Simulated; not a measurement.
# BaC2: the cost of one run

Method: DFT PBE, scalar-relativistic, plane waves, PAW.

### 1 The starting structure

Symmetry: I4/mmm, No. 139, tetragonal system. The conventional cell has a = 4.407 Å, b = 4.407 Å, c = 7.269 Å, α = 90.00°, β = 90.00°, γ = 90.00°. Around Ba (site symmetry 4/mmm) lie 10 C at 3.00 to 3.18 Å. C (site symmetry 4mm) is surrounded by 1 C at 1.26 Å.

As a file:

```cif
data_structure
_symmetry_space_group_name_H-M 'I4/mmm'
_symmetry_Int_Tables_number 139
_cell_length_a 4.4070
_cell_length_b 4.4070
_cell_length_c 7.2690
_cell_angle_alpha 90.000
_cell_angle_beta 90.000
_cell_angle_gamma 90.000
_cell_volume 141.18
loop_
_atom_site_label
_atom_site_type_symbol
_atom_site_symmetry_multiplicity
_atom_site_Wyckoff_symbol
_atom_site_fract_x
_atom_site_fract_y
_atom_site_fract_z
_atom_site_occupancy
Ba1 Ba 2 a 0.00000 0.00000 0.00000 1
C1 C 4 e 0.50000 0.50000 0.08701 1
```

The structure comes from the Materials Project (structure only).

### 2 Quick check of gap, pressure and forces

input.yaml

```yaml
crystal:
  lattice:
    - [-2.203521, 2.203521, 3.634493]
    - [2.203521, -2.203521, 3.634493]
    - [2.203521, 2.203521, -3.634493]
  atoms:
    - { symbol: Ba, position: [0.0, 0.0, 0.0] }
    - { symbol: C, position: [0.587008, 0.587008, 0.0] }
    - { symbol: C, position: [0.412992, 0.412992, 0.0] }
basis:
  ecutwfc: 420
kpoints:
  mp_grid: { grid: [6, 6, 6] }
hamiltonian:
  xc: pbe
scf:
  occupations: { method: gaussian, width: 0.1 }
output:
  forces: true
  stress: true
  eigenvalues: true
```

**Question.** How long does this run take on 1 thread of an Arm CPU, shared host, and how much memory does it need?

About 2 s, with a peak of 0.34 GiB.
